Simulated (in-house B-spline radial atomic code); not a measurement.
# Fm⁹⁺: excited configurations

Aim: the energies of several excited configurations of Fm⁹⁺ above a reference configuration, each from its own self-consistent run.

The numbers are computed with in-house B-spline radial atomic code version 1 (scalar-relativistic (spin-free one-electron X2C) exchange-only LDA (Slater), spin-polarised, spherical fractional occupations, Fermi nucleus, basis-set limit), except any that are marked as measured or tabulated.

### Step 1. What is computed

| Item | Value |
| --- | --- |
| element | fermium (Z = 100) |
| charge | +9 |
| electrons | 91 |
| configuration | [Rn] 5f5 |
| Hamiltonian | scalar-relativistic (X2C) |
| nucleus | Fermi, rms radius 5.885 fm |

The outer shells:

[Rn] 5f5
```
[Rn] core
5f [↑ ][↑ ][↑ ][↑ ][↑ ][  ][  ]
```

Where spins are not typed, each open shell is filled with up spins first.

Settings, as recorded:

```ini
Z = 100
electrons = 91.0
configuration = [Rn] 5f5
hamiltonian = x2c
method = lda,
spin_polarised = True
nucleus = fermi
rms_radius = 5.885171946257791
mass_number = 257
atomic_mass = 257.095105419
speed_of_light = 137.035999084
```

From the earlier run of the reference: total energy -34692.442931 hartree. Levels, eight at most:

```csv
orbital,occupation,energy (eV),<r> (bohr)
5p down,3,-438.92,0.6331
5d up,5,-291.14,0.7251
5d down,5,-286.83,0.7243
6s up,1,-196.27,1.140
6s down,1,-192.89,1.148
6p up,3,-151.77,1.323
5f up,5,-151.25,0.8999
6p down,3,-149.26,1.335
```

### Step 2. Configuration 1s2 2s2 2p6 3s2 3p6 3d10 4s2 4p6 4d10 4f14 5s2 5p6 5d10 5f0,5 6s2 6p3,2 7f1,0

In configurations, two counts after a shell (as in p1,2) give the electrons with spin up and with spin down.

The settings differ from step 1 so:

```diff
@@ -2,3 +2,3 @@
 electrons = 91.0
-configuration = [Rn] 5f5
+configuration = 1s2 2s2 2p6 3s2 3p6 3d10 4s2 4p6 4d10 4f14 5s2 5p6 5d10 5f0,5 6s2 6p3,2 7f1,0
 hamiltonian = x2c
```

Results of the run (chosen fields of its result record, rounded):

```text
status: converged
scf [iteration, energy, orbital gradient]:
  - [1, -34655.5746652, 2.06]
  - [2, -34679.2492699, 0.769]
  - [3, -34687.7866842, 0.213]
  - [4, -34688.2999947, 0.0697]
  - [5, -34688.3448497, 0.0219]
  - [6, -34688.3517109, 0.00545]
  - [7, -34688.35214, 0.000898]
  - [8, -34688.3521477, 2.26e-05]
  - [9, -34688.3521477, 1.3e-06]
  - [10, -34688.3521477, 7.9e-08]
energy [hartree]: {"total": -34688.3521477, "kinetic": 44712.4451909, "nuclear": -91141.3350833, "coulomb": 12274.4056524, "xc": -533.867907663}
orbitals [hartree, bohr; first row names the columns]:
  - ["name", "occ", "eps", "<r>"]
  - ["1s up", 1.0, -5213.8697, 0.011017]
  - ["1s down", 1.0, -5213.8661, 0.011017]
  - ["2s up", 1.0, -1011.9662, 0.049232]
  - ["2s down", 1.0, -1011.9666, 0.049232]
  - ["2p up", 3.0, -824.25429, 0.047127]
  - ["2p down", 3.0, -824.25383, 0.047128]
  - ["3s up", 1.0, -266.86808, 0.12945]
  - ["3s down", 1.0, -266.90265, 0.12946]
  - ["3p up", 3.0, -215.51681, 0.13494]
  - ["3p down", 3.0, -215.55272, 0.13495]
  - ["3d up", 5.0, -172.69105, 0.12455]
  - ["3d down", 5.0, -172.72045, 0.12456]
  - ["4s up", 1.0, -75.705403, 0.27936]
  - ["4s down", 1.0, -75.729148, 0.27935]
  - ["4p up", 3.0, -58.862813, 0.30293]
  - ["4p down", 3.0, -58.884908, 0.30295]
  - ["4d up", 5.0, -42.763971, 0.31486]
  - ["4d down", 5.0, -42.788693, 0.31495]
  - ["4f up", 7.0, -27.052538, 0.30452]
  - ["4f down", 7.0, -27.088014, 0.30465]
  - ["5s up", 1.0, -22.058342, 0.56394]
  - ["5s down", 1.0, -22.170309, 0.56501]
  - ["5p up", 3.0, -16.522721, 0.63287]
  - ["5p down", 3.0, -16.65797, 0.63395]
  - ["5d up", 5.0, -10.929636, 0.72365]
  - ["5d down", 5.0, -11.077875, 0.72384]
  - ["5f down", 5.0, -5.9161552, 0.89169]
  - ["6s up", 1.0, -7.4465858, 1.1406]
  - ["6s down", 1.0, -7.5355335, 1.1314]
  - ["6p up", 3.0, -5.8163134, 1.3198]
  - ["6p down", 2.0, -5.8666486, 1.3068]
  - ["7f up", 1.0, -1.694304, 3.6743]
sum_r [bohr^k]: {"-1": 970.6143, "1": 41.65187, "2": 45.3004}
energy_minus_base [hartree]: 4.09078318
```

Wall time 0.22 s (1 thread, shared host).

energy_minus_base is the energy less that of the reference run.

### Step 3. Configuration 1s2 2s2 2p6 3s2 3p6 3d10 4s2 4p6 4d10 4f14 5s2 5p6 5d10 5f1,3 6s2 6p6 7s1,0

Settings, as recorded:

```ini
Z = 100
electrons = 91.0
configuration = 1s2 2s2 2p6 3s2 3p6 3d10 4s2 4p6 4d10 4f14 5s2 5p6 5d10 5f1,3 6s2 6p6 7s1,0
hamiltonian = x2c
method = lda,
spin_polarised = True
nucleus = fermi
rms_radius = 5.885171946257791
mass_number = 257
atomic_mass = 257.095105419
speed_of_light = 137.035999084
```

Main fields:

```text
status: converged
scf [iteration, energy, orbital gradient]:
  - [1, -34658.8293076, 2.06]
  - [2, -34681.7477124, 0.727]
  - [3, -34689.5331608, 0.182]
  - [4, -34690.0143508, 0.0567]
  - [5, -34690.0543404, 0.0205]
  - [6, -34690.0610143, 0.00479]
  - [7, -34690.0614303, 0.000811]
  - [8, -34690.0614355, 1.31e-05]
  - [9, -34690.0614355, 5.49e-07]
energy [hartree]: {"total": -34690.0614355, "kinetic": 44717.0530168, "nuclear": -91145.2976875, "coulomb": 12271.7414606, "xc": -533.558225461}
orbitals [hartree, bohr; first row names the columns]:
  - ["name", "occ", "eps", "<r>"]
  - ["1s up", 1.0, -5213.8516, 0.011017]
  - ["1s down", 1.0, -5213.8491, 0.011017]
  - ["2s up", 1.0, -1011.9956, 0.049233]
  - ["2s down", 1.0, -1011.9956, 0.049233]
  - ["2p up", 3.0, -824.28127, 0.047129]
  - ["2p down", 3.0, -824.28139, 0.047129]
  - ["3s up", 1.0, -266.94547, 0.12946]
  - ["3s down", 1.0, -266.95991, 0.12946]
  - ["3p up", 3.0, -215.59438, 0.13495]
  - ["3p down", 3.0, -215.60949, 0.13495]
  - ["3d up", 5.0, -172.76647, 0.12456]
  - ["3d down", 5.0, -172.77883, 0.12456]
  - ["4s up", 1.0, -75.768483, 0.27934]
  - ["4s down", 1.0, -75.778458, 0.27933]
  - ["4p up", 3.0, -58.923174, 0.30291]
  - ["4p down", 3.0, -58.932477, 0.30292]
  - ["4d up", 5.0, -42.824672, 0.31485]
  - ["4d down", 5.0, -42.835078, 0.31488]
  - ["4f up", 7.0, -27.121119, 0.30446]
  - ["4f down", 7.0, -27.136019, 0.30452]
  - ["5s up", 1.0, -22.126911, 0.56379]
  - ["5s down", 1.0, -22.174012, 0.56421]
  - ["5p up", 3.0, -16.587657, 0.63216]
  - ["5p down", 3.0, -16.643988, 0.63259]
  - ["5d up", 5.0, -10.981275, 0.7211]
  - ["5d down", 5.0, -11.042992, 0.72128]
  - ["5f up", 1.0, -5.7953336, 0.88834]
  - ["5f down", 3.0, -5.8537654, 0.88518]
  - ["6s up", 1.0, -7.3993365, 1.133]
  - ["6s down", 1.0, -7.4408403, 1.1283]
  - ["6p up", 3.0, -5.7422706, 1.3139]
  - ["6p down", 3.0, -5.7633673, 1.3035]
  - ["7s up", 1.0, -3.5057617, 2.1092]
sum_r [bohr^k]: {"-1": 970.6599, "1": 40.40564, "2": 35.87851}
energy_minus_base [hartree]: 2.38149535
```

Run time: 0.2 s. Hardware: 1 thread, shared host.

### Step 4. 1s2 2s2 2p6 3s2 3p6 3d10 4s2 4p6 4d10 4f14 5s2 5p6 5d10 5f3,2 6s2 6p6

Settings, as recorded:

```ini
Z = 100
electrons = 91.0
configuration = 1s2 2s2 2p6 3s2 3p6 3d10 4s2 4p6 4d10 4f14 5s2 5p6 5d10 5f3,2 6s2 6p6
hamiltonian = x2c
method = lda,
spin_polarised = True
nucleus = fermi
rms_radius = 5.885171946257791
mass_number = 257
atomic_mass = 257.095105419
speed_of_light = 137.035999084
```

Main fields:

```text
status: converged
scf [iteration, energy, orbital gradient]:
  - [1, -34660.1746526, 2.06]
  - [2, -34682.4227462, 0.774]
  - [3, -34691.6831539, 0.198]
  - [4, -34692.2081285, 0.0592]
  - [5, -34692.2492326, 0.0209]
  - [6, -34692.2565219, 0.00508]
  - [7, -34692.2569772, 0.000964]
  - [8, -34692.2569873, 2.13e-05]
  - [9, -34692.2569873, 7.2e-07]
energy [hartree]: {"total": -34692.2569873, "kinetic": 44717.0138679, "nuclear": -91184.8089607, "coulomb": 12309.7872207, "xc": -534.24911519}
orbitals [hartree, bohr; first row names the columns]:
  - ["name", "occ", "eps", "<r>"]
  - ["1s up", 1.0, -5213.4351, 0.011017]
  - ["1s down", 1.0, -5213.4351, 0.011017]
  - ["2s up", 1.0, -1011.5519, 0.049232]
  - ["2s down", 1.0, -1011.5514, 0.049232]
  - ["2p up", 3.0, -823.83851, 0.047128]
  - ["2p down", 3.0, -823.83807, 0.047128]
  - ["3s up", 1.0, -266.48772, 0.12946]
  - ["3s down", 1.0, -266.48038, 0.12946]
  - ["3p up", 3.0, -215.13741, 0.13495]
  - ["3p down", 3.0, -215.12976, 0.13495]
  - ["3d up", 5.0, -172.30758, 0.12456]
  - ["3d down", 5.0, -172.30126, 0.12456]
  - ["4s up", 1.0, -75.322663, 0.27936]
  - ["4s down", 1.0, -75.317305, 0.27936]
  - ["4p up", 3.0, -58.479633, 0.30295]
  - ["4p down", 3.0, -58.474562, 0.30295]
  - ["4d up", 5.0, -42.382987, 0.31494]
  - ["4d down", 5.0, -42.37735, 0.31492]
  - ["4f up", 7.0, -26.678766, 0.30464]
  - ["4f down", 7.0, -26.670986, 0.30461]
  - ["5s up", 1.0, -21.741468, 0.56476]
  - ["5s down", 1.0, -21.717795, 0.56454]
  - ["5p up", 3.0, -16.223537, 0.63387]
  - ["5p down", 3.0, -16.19516, 0.63363]
  - ["5d up", 5.0, -10.644186, 0.72482]
  - ["5d down", 5.0, -10.612711, 0.72466]
  - ["5f up", 3.0, -5.5037899, 0.90158]
  - ["5f down", 2.0, -5.4729009, 0.90264]
  - ["6s up", 1.0, -7.1690325, 1.1425]
  - ["6s down", 1.0, -7.1444366, 1.144]
  - ["6p up", 3.0, -5.5446128, 1.3271]
  - ["6p down", 3.0, -5.5263032, 1.3295]
sum_r [bohr^k]: {"-1": 971.0479, "1": 39.45358, "2": 32.53604}
energy_minus_base [hartree]: 0.185943543
```

Run time: 0.19 s. Hardware: 1 thread, shared host.

### Step 5. Configuration 1s2 2s2 2p6 3s2 3p6 3d10 4s2 4p6 4d10 4f14 5s2 5p6 5d10 5f1,4 6s2 6p6

The settings differ from step 4 so:

```diff
@@ -2,3 +2,3 @@
 electrons = 91.0
-configuration = 1s2 2s2 2p6 3s2 3p6 3d10 4s2 4p6 4d10 4f14 5s2 5p6 5d10 5f3,2 6s2 6p6
+configuration = 1s2 2s2 2p6 3s2 3p6 3d10 4s2 4p6 4d10 4f14 5s2 5p6 5d10 5f1,4 6s2 6p6
 hamiltonian = x2c
```

Main fields:

```text
status: converged
scf [iteration, energy, orbital gradient]:
  - [1, -34660.2192387, 2.06]
  - [2, -34682.5038507, 0.778]
  - [3, -34691.7452063, 0.203]
  - [4, -34692.269804, 0.0616]
  - [5, -34692.3111118, 0.0212]
  - [6, -34692.318373, 0.00507]
  - [7, -34692.3188224, 0.000972]
  - [8, -34692.3188323, 2.3e-05]
  - [9, -34692.3188323, 1.27e-06]
  - [10, -34692.3188323, 5.48e-08]
energy [hartree]: {"total": -34692.3188323, "kinetic": 44717.0710843, "nuclear": -91185.0268265, "coulomb": 12309.9522114, "xc": -534.315301594}
orbitals [hartree, bohr; first row names the columns]:
  - ["name", "occ", "eps", "<r>"]
  - ["1s up", 1.0, -5213.433, 0.011017]
  - ["1s down", 1.0, -5213.4329, 0.011017]
  - ["2s up", 1.0, -1011.5486, 0.049232]
  - ["2s down", 1.0, -1011.55, 0.049233]
  - ["2p up", 3.0, -823.83534, 0.047128]
  - ["2p down", 3.0, -823.83665, 0.047128]
  - ["3s up", 1.0, -266.47071, 0.12946]
  - ["3s down", 1.0, -266.49274, 0.12946]
  - ["3p up", 3.0, -215.11979, 0.13494]
  - ["3p down", 3.0, -215.14273, 0.13495]
  - ["3d up", 5.0, -172.29262, 0.12456]
  - ["3d down", 5.0, -172.31156, 0.12456]
  - ["4s up", 1.0, -75.30986, 0.27937]
  - ["4s down", 1.0, -75.325929, 0.27936]
  - ["4p up", 3.0, -58.467438, 0.30294]
  - ["4p down", 3.0, -58.482646, 0.30296]
  - ["4d up", 5.0, -42.36966, 0.3149]
  - ["4d down", 5.0, -42.386568, 0.31496]
  - ["4f up", 7.0, -26.661099, 0.30458]
  - ["4f down", 7.0, -26.684437, 0.30466]
  - ["5s up", 1.0, -21.691655, 0.56431]
  - ["5s down", 1.0, -21.762739, 0.56497]
  - ["5p up", 3.0, -16.164072, 0.63337]
  - ["5p down", 3.0, -16.249316, 0.63411]
  - ["5d up", 5.0, -10.578349, 0.72451]
  - ["5d down", 5.0, -10.672946, 0.72498]
  - ["5f up", 1.0, -5.4393216, 0.90385]
  - ["5f down", 4.0, -5.5321902, 0.90065]
  - ["6s up", 1.0, -7.1177586, 1.1457]
  - ["6s down", 1.0, -7.1917527, 1.1412]
  - ["6p up", 3.0, -5.5065948, 1.3322]
  - ["6p down", 3.0, -5.56166, 1.325]
sum_r [bohr^k]: {"-1": 971.0501, "1": 39.45175, "2": 32.53219}
energy_minus_base [hartree]: 0.124098524
```

Run time: 0.2 s. Hardware: 1 thread, shared host.

### Step 6. Configuration 1s2 2s2 2p6 3s2 3p6 3d10 4s2 4p6 4d10 4f14 5s2 5p6 5d10 5f2,3 6s2 6p6

The settings differ from step 5 so:

```diff
@@ -2,3 +2,3 @@
 electrons = 91.0
-configuration = 1s2 2s2 2p6 3s2 3p6 3d10 4s2 4p6 4d10 4f14 5s2 5p6 5d10 5f1,4 6s2 6p6
+configuration = 1s2 2s2 2p6 3s2 3p6 3d10 4s2 4p6 4d10 4f14 5s2 5p6 5d10 5f2,3 6s2 6p6
 hamiltonian = x2c
```

Main fields:

```text
status: converged
scf [iteration, energy, orbital gradient]:
  - [1, -34660.1746526, 2.06]
  - [2, -34682.4227462, 0.774]
  - [3, -34691.6831539, 0.198]
  - [4, -34692.2081285, 0.0592]
  - [5, -34692.2492326, 0.0209]
  - [6, -34692.2565219, 0.00508]
  - [7, -34692.2569772, 0.000964]
  - [8, -34692.2569873, 2.13e-05]
  - [9, -34692.2569873, 7.2e-07]
energy [hartree]: {"total": -34692.2569873, "kinetic": 44717.0138679, "nuclear": -91184.8089607, "coulomb": 12309.7872207, "xc": -534.24911519}
orbitals [hartree, bohr; first row names the columns]:
  - ["name", "occ", "eps", "<r>"]
  - ["1s up", 1.0, -5213.4351, 0.011017]
  - ["1s down", 1.0, -5213.4351, 0.011017]
  - ["2s up", 1.0, -1011.5514, 0.049232]
  - ["2s down", 1.0, -1011.5519, 0.049232]
  - ["2p up", 3.0, -823.83807, 0.047128]
  - ["2p down", 3.0, -823.83851, 0.047128]
  - ["3s up", 1.0, -266.48038, 0.12946]
  - ["3s down", 1.0, -266.48772, 0.12946]
  - ["3p up", 3.0, -215.12976, 0.13495]
  - ["3p down", 3.0, -215.13741, 0.13495]
  - ["3d up", 5.0, -172.30126, 0.12456]
  - ["3d down", 5.0, -172.30758, 0.12456]
  - ["4s up", 1.0, -75.317305, 0.27936]
  - ["4s down", 1.0, -75.322663, 0.27936]
  - ["4p up", 3.0, -58.474562, 0.30295]
  - ["4p down", 3.0, -58.479633, 0.30295]
  - ["4d up", 5.0, -42.37735, 0.31492]
  - ["4d down", 5.0, -42.382987, 0.31494]
  - ["4f up", 7.0, -26.670986, 0.30461]
  - ["4f down", 7.0, -26.678766, 0.30464]
  - ["5s up", 1.0, -21.717795, 0.56454]
  - ["5s down", 1.0, -21.741468, 0.56476]
  - ["5p up", 3.0, -16.19516, 0.63363]
  - ["5p down", 3.0, -16.223537, 0.63387]
  - ["5d up", 5.0, -10.612711, 0.72466]
  - ["5d down", 5.0, -10.644186, 0.72482]
  - ["5f up", 2.0, -5.4729009, 0.90264]
  - ["5f down", 3.0, -5.5037899, 0.90158]
  - ["6s up", 1.0, -7.1444366, 1.144]
  - ["6s down", 1.0, -7.1690325, 1.1425]
  - ["6p up", 3.0, -5.5263032, 1.3295]
  - ["6p down", 3.0, -5.5446128, 1.3271]
sum_r [bohr^k]: {"-1": 971.0479, "1": 39.45358, "2": 32.53604}
energy_minus_base [hartree]: 0.185943543
```

It took 0.19 s on 1 thread, shared host.

### Step 7. The excitation energies

| net move | configuration | 2|M_S|+1 | energy above the reference (eV) | largest <r> (bohr) |
| --- | --- | --- | --- | --- |
| same shells, spins typed | 1s2 2s2 2p6 3s2 3p6 3d10 4s2 4p6 4d10 4f14 5s2 5p6 5d10 5f1,4 6s2 6p6 | 4 | 3.377 | 1.33 |
| same shells, spins typed | 1s2 2s2 2p6 3s2 3p6 3d10 4s2 4p6 4d10 4f14 5s2 5p6 5d10 5f3,2 6s2 6p6 | 2 | 5.060 | 1.33 |
| same shells, spins typed | 1s2 2s2 2p6 3s2 3p6 3d10 4s2 4p6 4d10 4f14 5s2 5p6 5d10 5f2,3 6s2 6p6 | 2 | 5.060 | 1.33 |
| 5f → 7s, spins typed | 1s2 2s2 2p6 3s2 3p6 3d10 4s2 4p6 4d10 4f14 5s2 5p6 5d10 5f1,3 6s2 6p6 7s1,0 | 2 | 64.804 | 2.11 |
| 6p → 7f, spins typed | 1s2 2s2 2p6 3s2 3p6 3d10 4s2 4p6 4d10 4f14 5s2 5p6 5d10 5f0,5 6s2 6p3,2 7f1,0 | 4 | 111.32 | 3.67 |

What this shows: The lowest of them is same shells, spins typed at 3.377 eV and the highest 6p → 7f, spins typed at 111.32 eV. The reference has 2|M_S|+1 = 6; 5 of the configurations differ from it in spin. These are spherical averages at the typed spins, not spectroscopic levels.
